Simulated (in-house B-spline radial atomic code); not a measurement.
# Rh²⁰⁺: ionisation energy by several methods

How far do functionals differ on the ionisation energy of Rh²⁰⁺? Each run solves Rh²⁰⁺ and then the next ion ([Ar] 3d6).

Program: in-house B-spline radial atomic code version 1. Level of theory: Dirac-Coulomb, several functionals; spherical all-electron atom at the radial basis limit. These are calculated values, not measurements, unless marked.

## Step 1: The system

- element: rhodium (Z = 45)
- charge: +20
- electrons: 25
- configuration: [Ar] 3d7
- nucleus: Fermi, rms radius 4.495 fm

The outer shells:

[Ar] 3d7
```
[Ar] core
3d [↑↓][↑↓][↑ ][↑ ][↑ ]
```

The boxes only draw the filling; these runs are spin-restricted and spherical.

## Step 2: exchange-only LDA

Input settings:

```ini
Z = 45
electrons = 25.0
configuration = [Ar] 3d7
hamiltonian = dirac
method = lda,
spin_polarised = False
nucleus = fermi
rms_radius = 4.4945
mass_number = 103
atomic_mass = 102.905494081
speed_of_light = 137.035999084
```

Command:

```
python run_scf.py task.json out
```

task.json lists these runs, among others, and the program works through them in turn.

Main fields of the result record, rounded:

```text
{
  "status": "converged",
  "scf [iteration, energy, orbital gradient]": [
    [1, -4537.04682355, 2.54],
    [2, -4573.58523836, 0.962],
    [3, -4577.56615676, 0.327],
    [4, -4578.06689599, 0.109],
    [5, -4578.12406758, 0.0369],
    [6, -4578.13164895, 0.000638],
    [7, -4578.1316505, 3.37e-06],
    [8, -4578.1316505, 5.93e-08]
  ],
  "energy [hartree]": {"total": -4578.1316505, "kinetic": 4781.55340279, "nuclear": -10479.4010501, "coulomb": 1229.14348239, "xc": -109.427485609},
  "breit [hartree]": {"gaunt": 3.331224, "retardation": -0.3309529, "frequency_dependence": -0.02379304},
  "qed [hartree]": {"self_energy": 2.295462, "uehling": -0.2760363, "wichmann_kroll": 0.004718134},
  "recoil [hartree]": 0.01733426,
  "total_with_corrections [hartree]": -4573.11369464,
  "orbitals [hartree, bohr; first row names the columns]": [
    ["name", "occ", "eps", "<r>", "<r^2>", "<1/r>", "r_max", "density_at_nucleus", "small_component", "breit_shift", "self_energy", "hyperfine_A/g_I (MHz)"],
    ["1s1/2", 2.0, -869.25313, 0.032659, 0.0014406, 47.003, 0.021196, 51194.0, 0.027025, 1.7681, 0.98133, 26517000.0],
    ["2s1/2", 2.0, -146.30254, 0.14132, 0.023586, 10.806, 0.11991, 5794.5, 0.0056409, 0.19837, 0.11835, 2930200.0],
    ["2p1/2", 2.0, -137.41387, 0.12001, 0.01767, 10.787, 0.092835, 110.11, 0.0056523, 0.30848, -0.00050265, 915890.0],
    ["2p3/2", 4.0, -132.0817, 0.12483, 0.01899, 10.193, 0.096905, "-", 0.0054445, 0.22714, 0.0093291, 150530.0],
    ["3s1/2", 2.0, -43.286585, 0.37615, 0.16148, 3.9086, 0.34448, 1167.9, 0.0016951, 0.039085, 0.024657, 588630.0],
    ["3p1/2", 2.0, -39.853778, 0.36538, 0.15464, 3.831, 0.32951, 24.119, 0.0016501, 0.05803, 0.00036587, 176840.0],
    ["3p3/2", 4.0, -38.833624, 0.37463, 0.16231, 3.6877, 0.33841, "-", 0.0015972, 0.042133, 0.002196, 29105.0],
    ["3d3/2", 2.8, -32.925358, 0.34029, 0.13623, 3.5482, 0.27616, "-", 0.0014944, 0.030258, -0.00022423, 13684.0],
    ["3d5/2", 4.2, -32.712353, 0.34312, 0.13835, 3.5115, 0.27864, "-", 0.0014793, 0.022518, 0.00037894, 5691.5]
  ],
  "sum_r [bohr^k]": {"-1": 232.8774, "1": 6.462777, "2": 2.405305},
  "density_at_nucleus [bohr^-3]": 116581.3,
  "radius_at_0.001 [bohr]": 1.148,
  "radius_enclosing_fraction [bohr]": {"0.5": 0.2398, "0.9": 0.4911, "0.99": 0.7175},
  "slater [hartree]": {
    "F0(3p1/2,3p1/2)": 2.4628,
    "F0(3p1/2,3p3/2)": 2.4312,
    "G2(3p1/2,3p3/2)": 1.2191,
    "F0(3p1/2,3d3/2)": 2.5366,
    "G1(3p1/2,3d3/2)": 1.3982,
    "F0(3p1/2,3d5/2)": 2.5273,
    "G3(3p1/2,3d5/2)": 0.90494,
    "F0(3p3/2,3p3/2)": 2.4012,
    "F2(3p3/2,3p3/2)": 1.2107,
    "F0(3p3/2,3d3/2)": 2.5004,
    "F2(3p3/2,3d3/2)": 1.2049,
    "G1(3p3/2,3d3/2)": 1.3448,
    "G3(3p3/2,3d3/2)": 0.87595,
    "F0(3p3/2,3d5/2)": 2.4916,
    "F2(3p3/2,3d5/2)": 1.2052,
    "G1(3p3/2,3d5/2)": 1.3511,
    "G3(3p3/2,3d5/2)": 0.87996,
    "F0(3d3/2,3d3/2)": 2.6641,
    "F2(3d3/2,3d3/2)": 1.3423,
    "F0(3d3/2,3d5/2)": 2.6529,
    "F2(3d3/2,3d5/2)": 1.3382,
    "G2(3d3/2,3d5/2)": 1.3314,
    "G4(3d3/2,3d5/2)": 0.85348,
    "F0(3d5/2,3d5/2)": 2.642,
    "F2(3d5/2,3d5/2)": 1.3344,
    "F4(3d5/2,3d5/2)": 0.85552
  },
  "ionisation_energy [hartree]": 33.975493,
  "ionisation_energy_with_corrections [hartree]": 33.9658226
}
```

It took 1.1 s on 1 thread, shared host.

The run also solves the next ion with the same method; the record keeps the difference, ionisation_energy. radius_at_0.001 is where the density falls to 0.001 electrons per bohr³.

Radial density 4πr²n(r) and radial functions P(r) = rR(r):

| r (bohr) | 4πr²n | 3p3/2 | 3d5/2 |
| --- | --- | --- | --- |
| 0.00205 | 3.761 | 0.0048 | 0.0000 |
| 0.00289 | 6.672 | 0.0093 | 0.0001 |
| 0.00406 | 11.41 | 0.0178 | 0.0002 |
| 0.00570 | 18.70 | 0.0335 | 0.0004 |
| 0.00801 | 28.91 | 0.0622 | 0.0012 |
| 0.0113 | 41.31 | 0.1139 | 0.0032 |
| 0.0158 | 52.38 | 0.1992 | 0.0081 |
| 0.0222 | 57.74 | 0.3368 | 0.0204 |
| 0.0312 | 54.63 | 0.5358 | 0.0496 |
| 0.0439 | 49.38 | 0.7802 | 0.1153 |
| 0.0616 | 54.70 | 0.9883 | 0.2494 |
| 0.0866 | 68.46 | 0.9932 | 0.4973 |
| 0.122 | 65.99 | 0.5739 | 0.8871 |
| 0.171 | 46.11 | -0.3165 | 1.3521 |
| 0.240 | 43.25 | -1.3352 | 1.7019 |
| 0.338 | 46.75 | -1.8020 | 1.6662 |
| 0.475 | 24.89 | -1.3831 | 1.1758 |
| 0.667 | 4.693 | -0.5991 | 0.5358 |
| 0.937 | 0.2288 | -0.1254 | 0.1318 |
| 1.32 | 0.001771 | -0.0096 | 0.0132 |

On the record's full grid the radial density has clear maxima near r = 0.022, 0.10, 0.28 bohr.

## Step 3: LDA (PW92)

Changes to the settings of step 2:

```diff
@@ -4,3 +4,3 @@
 hamiltonian = dirac
-method = lda,
+method = lda,pw
 spin_polarised = False
```

Result record:

```text
{
  "status": "converged",
  "iterations": 8,
  "energy [hartree]": {"total": -4580.9285179, "kinetic": 4782.28466777, "nuclear": -10480.3709867, "coulomb": 1229.39986389, "xc": -112.242062845},
  "breit [hartree]": {"gaunt": 3.331834, "retardation": -0.3310436, "frequency_dependence": -0.02379823},
  "qed [hartree]": {"self_energy": 2.295556, "uehling": -0.2760465, "wichmann_kroll": 0.004718307},
  "recoil [hartree]": 0.01734707,
  "total_with_corrections [hartree]": -4575.90995133,
  "orbitals [hartree, bohr; first row names the columns]": [
    ["name", "occ", "eps", "<r>"],
    ["1s1/2", 2.0, -869.39538, 0.032658],
    ["2s1/2", 2.0, -146.4209, 0.14132],
    ["2p1/2", 2.0, -137.53466, 0.12],
    ["2p3/2", 4.0, -132.20177, 0.12483],
    ["3s1/2", 2.0, -43.388704, 0.37605],
    ["3p1/2", 2.0, -39.956401, 0.36528],
    ["3p3/2", 4.0, -38.935613, 0.37451],
    ["3d3/2", 2.8, -33.028569, 0.34014],
    ["3d5/2", 4.2, -32.815377, 0.34297]
  ],
  "sum_r [bohr^k]": {"-1": 232.8989, "1": 6.46084, "2": 2.403573},
  "ionisation_energy [hartree]": 34.0788701,
  "ionisation_energy_with_corrections [hartree]": 34.069187
}
```

It took 0.67 s on 1 thread, shared host.

## Step 4: The ladder

| method | rung | total energy (hartree) | ΔSCF (eV) | with Breit, QED, recoil (eV) | −ε highest (eV) | corrected ΔSCF less tabulated (eV) |
| --- | --- | --- | --- | --- | --- | --- |
| exchange-only LDA | LDA | -4578.1317 | 924.52 | 924.26 | 890.15 (3d5/2) | +3.26 |
| LDA (PW92) | LDA | -4580.9285 | 927.33 | 927.07 | 892.95 (3d5/2) | +6.07 |

**Reading.** The tabulated ionisation energy is 921 ± 4 eV (tabulated theoretical; NIST Atomic Spectra Database). exchange-only LDA comes nearest (+3.26 eV) and LDA (PW92) is farthest (+6.07 eV, 0.66 %). The table's own uncertainty exceeds the spread between the methods, so their order is not settled. Open shells are averaged (over orientations, and over spins where the run is restricted), while tables refer to the lowest levels. For the semilocal functionals minus the highest level recovers only 96 % of their own ΔSCF value, a mark of self-interaction.

Members of this set that are not shown: 2 used exact exchange with fractional occupations of an open shell, which is unsound here.

What each method cost (CPU seconds, one thread, shared host; runs marked * also made radial tables):

| method | CPU time | miss (eV) |
| --- | --- | --- |
| LDA (PW92) | 0.67 s | +6.07 |
| exchange-only LDA* | 1.1 s | +3.26 |
